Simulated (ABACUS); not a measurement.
Set up this calculation in ABACUS 3.10.1, as the native input.

| Property | Result |
| --- | --- |
| Task | single point |
| Functional | PBE |
| Potentials or basis | unnamed-code NC PBE |
| Cutoff | 1510 eV |
| Density cutoff | 6041 eV |
| Basis | DZP LCAO (the cutoffs set its grid) |
| k mesh | 5 × 5 × 5 |
| Occupations | fermi-dirac, width 0.05 eV |
| Spin | collinear spin, ferromagnetic start |
| Starting moments | [0.0, 0.0, 4.0, 1.0, 0.0, 0.0, 0.0, 0.0, 0.0, 0.0] μB |
| Radial cutoff of the potentials (pseudo_rcut) | 7 bohr |
| SCF threshold on the density | 1e-07 |
| Max SCF steps | 100 |
| Eigensolver | genelpa |
| Mixing | broyden |
| Mixing share | 0.4 |
| Symmetry key | 1 |

Crystal: NaLaMnMoO6.

```
Na La Mn Mo O
1.0
    -2.72294    2.72294    3.89889
     2.72294   -2.72294    3.89889
     2.72294    2.72294   -3.89889
Na La Mn Mo O
1 1 1 1 6
Direct
  0.25000 0.75000 0.50000
  0.75000 0.25000 0.50000
  0.50000 0.50000 0.00000
  0.00000 0.00000 0.00000
  0.20766 0.29607 0.50371
  0.29605 0.79234 0.08841
  0.79236 0.70395 0.49629
  0.70393 0.20764 0.91159
  0.25194 0.25194 0.00000
  0.74806 0.74806 0.00000
```

The cell was built by a generator and needn't be a form met in nature.

The input as run:

INPUT

```
INPUT_PARAMETERS
suffix              NaLaMnMoO6
calculation         scf
basis_type          lcao
pseudo_dir          ./
orbital_dir         ./
symmetry            1
dft_functional      pbe
ecutwfc             111
pseudo_rcut         7
nspin               2
nbands              61
ks_solver           genelpa
smearing_method     fd
smearing_sigma      0.00367493
scf_thr             1e-07
scf_nmax            100
mixing_type         broyden
mixing_beta         0.4
cal_force           1
cal_stress          1
out_mul             1
out_chg             1
```

STRU

```
ATOMIC_SPECIES
Na 22.9898 Na.upf
La 138.9055 La.upf
Mn 54.9380 Mn.upf
Mo 95.9500 Mo.upf
O 15.9990 O.upf

NUMERICAL_ORBITAL
Na_confined-atom_9au_3s2p1d.orb
La_confined-atom_8au_3s2p2d1f.orb
Mn_confined-atom_7au_3s2p2d1f.orb
Mo_confined-atom_7au_3s2p2d1f.orb
O_confined-atom_6au_2s2p1d.orb

LATTICE_CONSTANT
1.8897261246

LATTICE_VECTORS
-2.7229400000 2.7229400000 3.8988900000
2.7229400000 -2.7229400000 3.8988900000
2.7229400000 2.7229400000 -3.8988900000

ATOMIC_POSITIONS
Direct

Na
0.0
1
0.2500000000 0.7500000000 0.5000000000 1 1 1 mag 0

La
0.0
1
0.7500000000 0.2500000000 0.5000000000 1 1 1 mag 0

Mn
0.0
1
0.5000000000 0.5000000000 0.0000000000 1 1 1 mag 4

Mo
0.0
1
0.0000000000 0.0000000000 0.0000000000 1 1 1 mag 1

O
0.0
6
0.2076600000 0.2960700000 0.5037100000 1 1 1 mag 0
0.2960500000 0.7923400000 0.0884100000 1 1 1 mag 0
0.7923600000 0.7039500000 0.4962900000 1 1 1 mag 0
0.7039300000 0.2076400000 0.9115900000 1 1 1 mag 0
0.2519400000 0.2519400000 0.0000000000 1 1 1 mag 0
0.7480600000 0.7480600000 0.0000000000 1 1 1 mag 0
```

KPT

```
K_POINTS
0
Gamma
5 5 5 0 0 0
```

Potentials or basis: unnamed-code NC PBE, DZP LCAO (the cutoffs set its grid).

Run with:

```sh
$ OMP_NUM_THREADS=1 mpirun -np 4 abacus > log
```

It gave:

- Pressure: 2.2 GPa
- Largest force: 0.127 eV/Å
- Band gap on the k mesh: none (metal or under the smearing width)
- Net moment: 2.25 μB per cell
- Absolute moment: 3.56 μB per cell
- Site moments: Na +0.00; La -0.04; Mn +2.84; Mo -0.56; O -0.01, +0.02, +0.01, -0.00 μB
- Mulliken charges: Na +0.88; La +1.90; Mn +0.11; Mo +0.40; O -0.55, -0.56, -0.52, -0.53 e

Caveat: the atomic orbitals were generated for these runs and aren't a published set; Mulliken charges move with the basis; the basis of atomic orbitals isn't converged, which shifts pressures, moduli and gaps; a cell with one magnetic atom can't hold antiferromagnetic order, which such compounds often take; semilocal functionals often make such compounds metallic where correlation or magnetic order opens a gap, which also shifts bond lengths.

Wall time 90 s on 4 MPI ranks on Intel(R) Xeon(R) 6975P-C (Granite Rapids) (shared host), peak memory 1.2 GiB a rank.
